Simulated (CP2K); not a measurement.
# CH3BF3Ge+ (SMILES [CH3][Ge+]([F])[B](F)F) at 6 levels

We compute a comparison of 6 runs (HF/def2-SVP, PBE/6-31G, PBE0/def2-SVP, TPSSh/def2-SVP, MP2/6-31G*, MP2/6-31G**) of CH3BF3Ge+. 

Program for the calculation: CP2K 2026.2.

1 further run of the same task is left out (it didn't finish).

## Step 1: Starting point

CH3BF3Ge+: 9 atoms, total charge +1, spin state singlet. SMILES: `[CH3][Ge+]([F])[B](F)F`. The shape comes from GFN2-xTB, which is rough for such elements, and wasn't checked as a minimum.

Bond lengths: C1–Ge2 2.003 Å, Ge2–F3 1.729 Å, Ge2–B4 2.228 Å, B4–F5 1.274 Å, B4–F6 1.276 Å, C1–H7 1.092 Å, C1–H8 1.097 Å, C1–H9 1.097 Å. Some angles: C1–Ge2–F3 103.8°, C1–Ge2–B4 154.9°, F3–Ge2–B4 101.3°, Ge2–B4–F5 115.3°, Ge2–B4–F6 119.5°, F5–B4–F6 125.2°, Ge2–C1–H7 111.8°, Ge2–C1–H8 107.1°, Ge2–C1–H9 107.2°, H7–C1–H8 110.9°.

## Step 2: Energy and gradient at HF/def2-SVP (run 1)

File qs.inp:

```
&GLOBAL
 PROJECT qs
 RUN_TYPE ENERGY_FORCE
 PRINT_LEVEL MEDIUM
&END GLOBAL
&FORCE_EVAL
 METHOD QS
 &DFT
  BASIS_SET_FILE_NAME ./def2_svp.basis
  POTENTIAL_FILE_NAME POTENTIAL
  CHARGE 1
  &QS
   METHOD GAPW
   EPS_DEFAULT 1.0E-10
  &END QS
  &MGRID
   CUTOFF 280
   REL_CUTOFF 50
   NGRIDS 4
  &END MGRID
  &POISSON
   PERIODIC NONE
   POISSON_SOLVER MULTIPOLE
  &END POISSON
  &SCF
   SCF_GUESS ATOMIC
   EPS_SCF 1.0E-07
   MAX_SCF 150
   ADDED_MOS 10
   &DIAGONALIZATION
    ALGORITHM STANDARD
   &END DIAGONALIZATION
   &MIXING
    METHOD DIRECT_P_MIXING
    ALPHA 0.4
   &END MIXING
  &END SCF
  &XC
   &XC_FUNCTIONAL NONE
   &END XC_FUNCTIONAL
   &HF
    FRACTION 1
    &SCREENING
     EPS_SCHWARZ 1.0E-10
    &END SCREENING
    &MEMORY
     MAX_MEMORY 3500
    &END MEMORY
   &END HF
  &END XC
  &PRINT
   &MOMENTS
    PERIODIC F
    REFERENCE COM
    MAX_MOMENT 1
   &END MOMENTS
   &MO ON
    ENERGIES T
    OCCUPATION_NUMBERS T
    NDIGITS 6
    &EACH
     QS_SCF 0
    &END EACH
    ADD_LAST NUMERIC
   &END MO
   &LOWDIN ON
   &END LOWDIN
   &HIRSHFELD OFF
   &END HIRSHFELD
  &END PRINT
 &END DFT
 &SUBSYS
  &CELL
   ABC 12.3 10.4 8.8
   PERIODIC NONE
  &END CELL
  &COORD
   SCALED T
   C    0.31807927   0.45692837   0.49707898
   Ge   0.47706789   0.49875433   0.49925511
   F    0.48009390   0.66499087   0.49703352
   B    0.65390854   0.45230433   0.50263807
   F    0.71739715   0.54897933   0.50921648
   F    0.68427114   0.33500913   0.49787670
   H    0.30379309   0.35343702   0.49079943
   H    0.28260285   0.50628125   0.39873807
   H    0.28274593   0.49698413   0.60126193
  &END COORD
  &KIND C
   BASIS_SET def2-SVP
   POTENTIAL ALL
   LEBEDEV_GRID 194
   RADIAL_GRID 100
  &END KIND
  &KIND Ge
   BASIS_SET def2-SVP
   POTENTIAL ALL
   LEBEDEV_GRID 194
   RADIAL_GRID 100
  &END KIND
  &KIND F
   BASIS_SET def2-SVP
   POTENTIAL ALL
   LEBEDEV_GRID 194
   RADIAL_GRID 100
  &END KIND
  &KIND B
   BASIS_SET def2-SVP
   POTENTIAL ALL
   LEBEDEV_GRID 194
   RADIAL_GRID 100
  &END KIND
  &KIND H
   BASIS_SET def2-SVP
   POTENTIAL ALL
   LEBEDEV_GRID 194
   RADIAL_GRID 100
  &END KIND
 &END SUBSYS
 &PRINT
  &FORCES ON
  &END FORCES
 &END PRINT
&END FORCE_EVAL
```

Started as:

```sh
$ OMP_NUM_THREADS=4 cp2k.psmp -i qs.inp -o qs.out
```

Output:

```text
CP2K| version string:                                       CP2K version 2026.2
[...]
 GLOBAL| Method name                                                        CP2K
[...]
 GLOBAL| Run type                                                   ENERGY_FORCE
[...]
 DFT| Spin restricted Kohn-Sham (RKS) calculation                            RKS
 DFT| Multiplicity                                                             1
[...]
 DFT| Charge                                                                   1
[...]
 QS| Method:                                                                GAPW
[...]
 QS| Density cutoff [a.u.]:                                                140.0
[...]
 QS| Relative density cutoff [a.u.]:                                        25.0
[...]
                             - Atoms:                                          9
[...]
                             - Spherical basis functions:                    117
[...]
 Number of electrons:                                                         72
[...]
     1 P_Mix/Diag. 0.40E+00    6.1     0.45450808     -2417.6435442175 -2.42E+03
[...]
    19 DIIS/Diag.  0.14E-06    0.3     0.00000007     -2437.2930398709 -8.64E-12
  *** SCF run converged in    19 steps ***
[...]
  Overlap energy of the core charge distribution:               0.00003055874749
  Self energy of the core charge distribution:               -898.22198420414088
  Core Hamiltonian energy:                                  -1730.94229911374100
  Hartree energy:                                             190.20628959534662
  Exchange-correlation energy:                                  0.00000000000000
  Hartree-Fock Exchange energy:                              -117.68855204646474
[...]
  Dipole moment [Debye]
    X= -0.3845798E+01 Y= -0.3206930E+01 Z=  0.2195608E-02  Total=      5.0074516
  Decoupling Energy:                                               0.0907310936
 ENERGY| Total FORCE_EVAL ( QS ) energy [hartree]          -2437.293039870850407
[...]
```

Run time: 23 s. Hardware: 4 threads of AMD EPYC 7R43 (Zen 3), shared host; peak memory 1 GiB.

## Step 3: Energy and forces at PBE/6-31G (run 2)

File job.inp:

```
&GLOBAL
    PROJECT_NAME job
    RUN_TYPE ENERGY_FORCE
    PRINT_LEVEL MEDIUM
&END GLOBAL

&FORCE_EVAL
    METHOD QS
    &DFT
        BASIS_SET_FILE_NAME ./6_31g.basis
        POTENTIAL_FILE_NAME POTENTIAL
        CHARGE 1
        MULTIPLICITY 1
        &QS
            METHOD GAPW
            EPS_DEFAULT 1.0E-10
        &END QS
        &MGRID
            CUTOFF 280
            REL_CUTOFF 50
            NGRIDS 4
        &END MGRID
        &POISSON
            PERIODIC NONE
            POISSON_SOLVER MULTIPOLE
        &END POISSON
        &SCF
            SCF_GUESS ATOMIC
            EPS_SCF 5.0E-07
            MAX_SCF 40
            &OT ON
                MINIMIZER DIIS
                PRECONDITIONER FULL_ALL
            &END OT
            &OUTER_SCF
                EPS_SCF 5.0E-07
                MAX_SCF 6
            &END OUTER_SCF
        &END SCF
        &XC
            &XC_FUNCTIONAL
                &GGA_X_PBE
                &END GGA_X_PBE
                &GGA_C_PBE
                &END GGA_C_PBE
            &END XC_FUNCTIONAL
        &END XC
        &PRINT
            &MOMENTS
                PERIODIC F
                REFERENCE COM
                MAX_MOMENT 1
            &END MOMENTS
            &MO_CUBES
                NLUMO 3
                NHOMO -1
                WRITE_CUBE F
            &END MO_CUBES
            &LOWDIN ON
            &END LOWDIN
            &HIRSHFELD OFF
            &END HIRSHFELD
        &END PRINT
    &END DFT
    &SUBSYS
        &CELL
            ABC [angstrom] 12.3 10.4 8.8
            PERIODIC NONE
        &END CELL
        &COORD
            C     -1.827570    -0.232630    -0.019740
            Ge     0.127990     0.202360    -0.000590
            F      0.165210     1.931220    -0.020140
            B      2.303130    -0.280720     0.029180
            F      3.084040     0.724700     0.087070
            F      2.676590    -1.500590    -0.012720
            H     -2.003290    -1.308940    -0.075000
            H     -2.263930     0.280640    -0.885140
            H     -2.262170     0.183950     0.897070
        &END COORD
        &TOPOLOGY
            &CENTER_COORDINATES
            &END CENTER_COORDINATES
        &END TOPOLOGY
        &KIND C
            BASIS_SET 6-31G
            POTENTIAL ALL
            LEBEDEV_GRID 194
            RADIAL_GRID 100
        &END KIND
        &KIND Ge
            BASIS_SET 6-31G
            POTENTIAL ALL
            LEBEDEV_GRID 194
            RADIAL_GRID 100
        &END KIND
        &KIND F
            BASIS_SET 6-31G
            POTENTIAL ALL
            LEBEDEV_GRID 194
            RADIAL_GRID 100
        &END KIND
        &KIND B
            BASIS_SET 6-31G
            POTENTIAL ALL
            LEBEDEV_GRID 194
            RADIAL_GRID 100
        &END KIND
        &KIND H
            BASIS_SET 6-31G
            POTENTIAL ALL
            LEBEDEV_GRID 194
            RADIAL_GRID 100
        &END KIND
    &END SUBSYS
    &PRINT
        &FORCES ON
        &END FORCES
    &END PRINT
&END FORCE_EVAL
```

Started as:

```sh
$ OMP_NUM_THREADS=4 cp2k.psmp -i job.inp -o job.out
```

Output:

```text
CP2K| version string:                                       CP2K version 2026.2
[...]
 GLOBAL| Method name                                                        CP2K
[...]
 GLOBAL| Run type                                                   ENERGY_FORCE
[...]
 DFT| Spin restricted Kohn-Sham (RKS) calculation                            RKS
 DFT| Multiplicity                                                             1
[...]
 DFT| Charge                                                                   1
[...]
 FUNCTIONAL| GGA_X_PBE:
[...]
 FUNCTIONAL| GGA_C_PBE:
[...]
 QS| Method:                                                                GAPW
[...]
 QS| Density cutoff [a.u.]:                                                140.0
[...]
 QS| Relative density cutoff [a.u.]:                                        25.0
[...]
                             - Atoms:                                          9
[...]
                             - Spherical basis functions:                     78
[...]
 Number of electrons:                                                         72
[...]
     1 OT DIIS     0.15E+00    1.0     0.46233246     -2367.4971374743 -2.37E+03
[...]
    13 OT DIIS     0.15E+00    1.2     0.00000034     -2440.0031151283 -9.55E-10
  *** SCF run converged in    13 steps ***
[...]
  Overlap energy of the core charge distribution:               0.00003055875062
  Self energy of the core charge distribution:               -898.22198420414088
  Core Hamiltonian energy:                                  -1730.30712691431245
  Hartree energy:                                             202.94690209962778
  Exchange-correlation energy:                                -28.40757599041405
[...]
  Dipole moment [Debye]
    X= -0.3540854E+01 Y= -0.2696397E+01 Z=  0.2501801E-02  Total=      4.4506417
[...]
 HOMO - LUMO gap [eV] :    3.538549
[...]
 ENERGY| Total FORCE_EVAL ( QS ) energy [hartree]          -2440.003115128123682
[...]
```

Wall time 58 s (4 threads of AMD EPYC 7R43 (Zen 3), shared host); peak memory 0.69 GiB.

Runs 3 to 5 aren't shown in full; the table further down has their settings and results.

## Step 4: The energy at MP2/6-31G(d,p) (spherical functions) (run 6)

File mol.inp:

```
&GLOBAL
  PROJECT mol
  RUN_TYPE ENERGY
  PRINT_LEVEL MEDIUM
&END
&FORCE_EVAL
  METHOD QUICKSTEP
  &DFT
    BASIS_SET_FILE_NAME ./6_31gss.basis
    POTENTIAL_FILE_NAME POTENTIAL
    CHARGE 1
    MULTIPLICITY 1
    &QS
      METHOD GAPW
      EPS_DEFAULT 1.0E-10
    &END
    &MGRID
      CUTOFF 280
      REL_CUTOFF 50
      NGRIDS 4
    &END
    &POISSON
      PERIODIC NONE
      POISSON_SOLVER MULTIPOLE
    &END
    &SCF
      SCF_GUESS ATOMIC
      EPS_SCF 1.0E-07
      MAX_SCF 80
      ADDED_MOS 3
      &DIAGONALIZATION
        ALGORITHM STANDARD
      &END
      &MIXING
        METHOD DIRECT_P_MIXING
        ALPHA 0.4
      &END
    &END
    &XC
      &XC_FUNCTIONAL NONE
      &END
      &HF
        FRACTION 1
        &SCREENING
          EPS_SCHWARZ 1.0E-10
          SCREEN_ON_INITIAL_P F
        &END
        &INTERACTION_POTENTIAL
          POTENTIAL_TYPE COULOMB
        &END
        &MEMORY
          MAX_MEMORY 3500
        &END
      &END
      &WF_CORRELATION
        &MP2
          METHOD DIRECT_CANONICAL
        &END
        MEMORY 3000
      &END
    &END
    &PRINT
      &MOMENTS
        PERIODIC F
        REFERENCE COM
        MAX_MOMENT 1
      &END
      &MO ON
        ENERGIES T
        OCCUPATION_NUMBERS T
        NDIGITS 6
        &EACH
          QS_SCF 0
        &END
        ADD_LAST NUMERIC
      &END
      &LOWDIN ON
      &END
      &HIRSHFELD OFF
      &END
    &END
  &END
  &SUBSYS
    &CELL
      ABC [angstrom] 12.3 10.4 8.8
      PERIODIC NONE
    &END
    &COORD
      C     -1.827570    -0.232630    -0.019740
      Ge     0.127990     0.202360    -0.000590
      F      0.165210     1.931220    -0.020140
      B      2.303130    -0.280720     0.029180
      F      3.084040     0.724700     0.087070
      F      2.676590    -1.500590    -0.012720
      H     -2.003290    -1.308940    -0.075000
      H     -2.263930     0.280640    -0.885140
      H     -2.262170     0.183950     0.897070
    &END
    &TOPOLOGY
      &CENTER_COORDINATES
      &END
    &END
    &KIND C
      BASIS_SET 6-31Gss
      POTENTIAL ALL
      LEBEDEV_GRID 194
      RADIAL_GRID 100
    &END
    &KIND Ge
      BASIS_SET 6-31Gss
      POTENTIAL ALL
      LEBEDEV_GRID 194
      RADIAL_GRID 100
    &END
    &KIND F
      BASIS_SET 6-31Gss
      POTENTIAL ALL
      LEBEDEV_GRID 194
      RADIAL_GRID 100
    &END
    &KIND B
      BASIS_SET 6-31Gss
      POTENTIAL ALL
      LEBEDEV_GRID 194
      RADIAL_GRID 100
    &END
    &KIND H
      BASIS_SET 6-31Gss
      POTENTIAL ALL
      LEBEDEV_GRID 194
      RADIAL_GRID 100
    &END
  &END
&END
```

Started as:

```sh
$ OMP_NUM_THREADS=4 cp2k.psmp -i mol.inp > mol.out 2>&1
```

Output:

```text
CP2K| version string:                                       CP2K version 2026.2
[...]
 GLOBAL| Method name                                                        CP2K
[...]
 GLOBAL| Run type                                                         ENERGY
[...]
 DFT| Spin restricted Kohn-Sham (RKS) calculation                            RKS
 DFT| Multiplicity                                                             1
[...]
 DFT| Charge                                                                   1
[...]
 QS| Method:                                                                GAPW
[...]
 QS| Density cutoff [a.u.]:                                                140.0
[...]
 QS| Relative density cutoff [a.u.]:                                        25.0
[...]
                             - Atoms:                                          9
[...]
                             - Spherical basis functions:                    117
[...]
 Number of electrons:                                                         72
[...]
     1 P_Mix/Diag. 0.40E+00    5.8     0.74603765     -2417.8683168090 -2.42E+03
[...]
    18 DIIS/Diag.  0.17E-06    0.3     0.00000006     -2437.5599528094  0.00E+00
  *** SCF run converged in    18 steps ***
[...]
  Overlap energy of the core charge distribution:               0.00003055875062
  Self energy of the core charge distribution:               -898.22198420414088
  Core Hamiltonian energy:                                  -1730.83808526946495
  Hartree energy:                                             202.93489141033032
  Exchange-correlation energy:                                  0.00000000000000
  Hartree-Fock Exchange energy:                              -117.72247765802418
[...]
  Dipole moment [Debye]
    X= -0.3750750E+01 Y= -0.3094022E+01 Z=  0.1462374E-02  Total=      4.8622118
[...]
 ENERGY| Total FORCE_EVAL ( QS ) energy [hartree]          -2438.575673830203414
[...]
```

Run time: 25 s. Hardware: 4 threads of AMD EPYC 7R43 (Zen 3), shared host; peak memory 1 GiB.

## Step 5: Overview of the runs

| run | level | SCF convergence threshold | iteration cap | energy (Eh) | HOMO energy (eV) | LUMO energy (eV) | HOMO–LUMO gap (eV) | wall time |
| --- | --- | --- | --- | --- | --- | --- | --- | --- |
| 1 | HF/def2-SVP | 1e-07 | 150 | -2437.293040 | -17.93 | -5.96 | 11.97 | 23 s |
| 2 | PBE/6-31G | 5e-07 | 40 | -2440.003115 | -13.45 | -9.91 | 3.54 | 58 s |
| 3 | PBE0/def2-SVP | 1e-07 | 100 | -2439.965702 | -14.80 | -9.08 | 5.72 | 34 s |
| 4 | TPSSh/def2-SVP | 1e-06 | 150 | -2440.561172 | -14.03 | -9.45 | 4.58 | 44 s |
| 5 | MP2/6-31G* (spherical functions) | 1e-06 | 30 | -2438.551378 | -17.77 | -5.81 | 11.96 | 32 s |
| 6 | MP2/6-31G** (spherical functions) | 1e-07 | 80 | -2438.575674 | -17.76 | -5.81 | 11.96 | 25 s |

## Step 6: Outcome

| quantity | value |
| --- | --- |
| run 6: total energy | -2438.57567 Eh |
| run 6: HOMO energy (Hartree–Fock orbitals) | -17.76 eV |
| run 6: LUMO energy (Hartree–Fock orbitals) | -5.81 eV |
| run 6: HOMO–LUMO gap (Hartree–Fock orbitals) | 11.96 eV |
| run 6: correlation energy | -1015.7 mEh |

In words: Over runs 1, 2, 3, 4 the HOMO–LUMO gap runs from 3.54 eV (PBE/6-31G) to 11.97 eV (HF/def2-SVP). The two ends differ in method and basis. Totals of different functionals can't be ranked against each other. All runs together took 3.6 min, the longest 58 s.
